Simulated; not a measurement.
## C2H10B2BrN, SMILES CB(C)[NH2+][BH2-]Br: a single point in a Gaussian basis, step by step

With the program through its Python package.

The cells in order, each with its output:

```python
from dataclasses import dataclass
from pathlib import Path

import dft
```

```python
@dataclass
class Settings:
    basis: str = "cc-pVDZ"
```

```python
opts = Settings()
```

```python
GEOMETRY = """
C    -0.96920    1.66690   -0.26540
B    -0.47910    0.21470    0.16730
C    -1.50200   -1.00710    0.10620
N     0.94040    0.01810    0.71220
B     1.81300   -0.82090   -0.24600
Br    2.34720    0.25540   -1.86870
H    -0.89280    2.35550    0.60110
H    -0.32900    2.04190   -1.09010
H    -2.02330    1.63070   -0.61050
H    -1.81390   -1.17500   -0.94520
H    -2.39470   -0.77250    0.72190
H    -1.02600   -1.92930    0.49840
H     0.88160   -0.46360    1.63780
H     1.39400    0.94910    0.85380
H     2.80890   -1.15210    0.31990
H     1.24490   -1.81180   -0.59260
"""
```

```python
geometry = dft.Crystal.molecule()
for line in GEOMETRY.strip().splitlines():
    symbol, *xyz = line.split()
    geometry = geometry.atom(symbol, [float(v) for v in xyz])
```

```python
calc = (
    geometry.calculation()
    .basis(gaussian=opts.basis)
    .functional(dft.LibraryFunctional("PBE0-DH"))
    .orbitals()
)
outcome = calc.run(threads=1, pin="off", runs_dir="c2h10b2brn_runs")
report = outcome.report
```

```python
report["mean_field"]["state"]["spin_squared"]
```

    1.4210854715202004e-14

```python
report["positions_ang"]
```

    [[-0.9692, 1.6669, -0.2654], [-0.4791, 0.2147, 0.1673], [-1.502, -1.0071, 0.1062],
     [0.9404, 0.0181, 0.7122], [1.813, -0.8209, -0.246], [2.3472, 0.2554, -1.8687],
     [-0.8928, 2.3555, 0.6011], [-0.329, 2.0419, -1.0901], [-2.0233, 1.6307, -0.6105],
     [-1.8139, -1.175, -0.9452], [-2.3947, -0.7725, 0.7219], [-1.026, -1.9293, 0.4984],
     [0.8816, -0.4636, 1.6378], [1.394, 0.9491, 0.8538], [2.8089, -1.1521, 0.3199],
     [1.2449, -1.8118, -0.5926]]

```python
print(f"E = {report['free_energy_ev']:.6f} eV = {report['free_energy_ev'] / 27.211386246:.7f} Ha")
print("converged:", report["converged"], " doubts:", report["published_state_doubts"] or "none")
```

    E = -75110.542200 eV = -2760.2615141 Ha
    converged: True  doubts: none

```python
field = report["mean_field"]
print("<S^2> =", round(abs(field["state"]["spin_squared"]), 4), " all-electron relativity setting:", field["relativity"])
print("passes:", field["passes"])
if "symmetry" in field:
    print("occupied orbitals by irrep:", field["symmetry"]["occupied"])
```

    <S^2> = 0.0  all-electron relativity setting: none
    passes: {'evaluations': 17, 'products': 22}
    occupied orbitals by irrep: [{'A': 37}, {'A': 37}]

```python
lines = Path(report["orbitals_path"]).read_text().splitlines()
field_of = lambda key: [line.split("=")[1].strip() for line in lines if line.startswith(key)]
orbitals = [(27.211386 * float(e), s, float(n)) for e, s, n in zip(field_of("Ene="), field_of("Spin="), field_of("Occup="))]
homo = max(e for e, _, n in orbitals if n > 0.5)
lumo = min(e for e, _, n in orbitals if n < 0.5)
print(f"HOMO {homo:.3f} eV, LUMO {lumo:.3f} eV, gap {lumo - homo:.3f} eV")
```

    HOMO -7.655 eV, LUMO -0.119 eV, gap 7.537 eV

Reading the output:
- Total energies depend on the basis set; only differences at equal settings carry meaning.
- The geometry is a force-field or estimated start, not a minimum of this method, and the basis set is short of its limit.
- Levels such as HOMO and LUMO are orbital energies: with these approximate functionals they aren't the ionisation energy and electron affinity, and their gap isn't the fundamental gap.
- For a double hybrid the total adds scaled second-order correlation to the self-consistent reference.
- Timing: 12 s on 1 thread of AMD EPYC 7B13 (Zen 3), with other jobs on the host, peak memory 0.43 GiB.
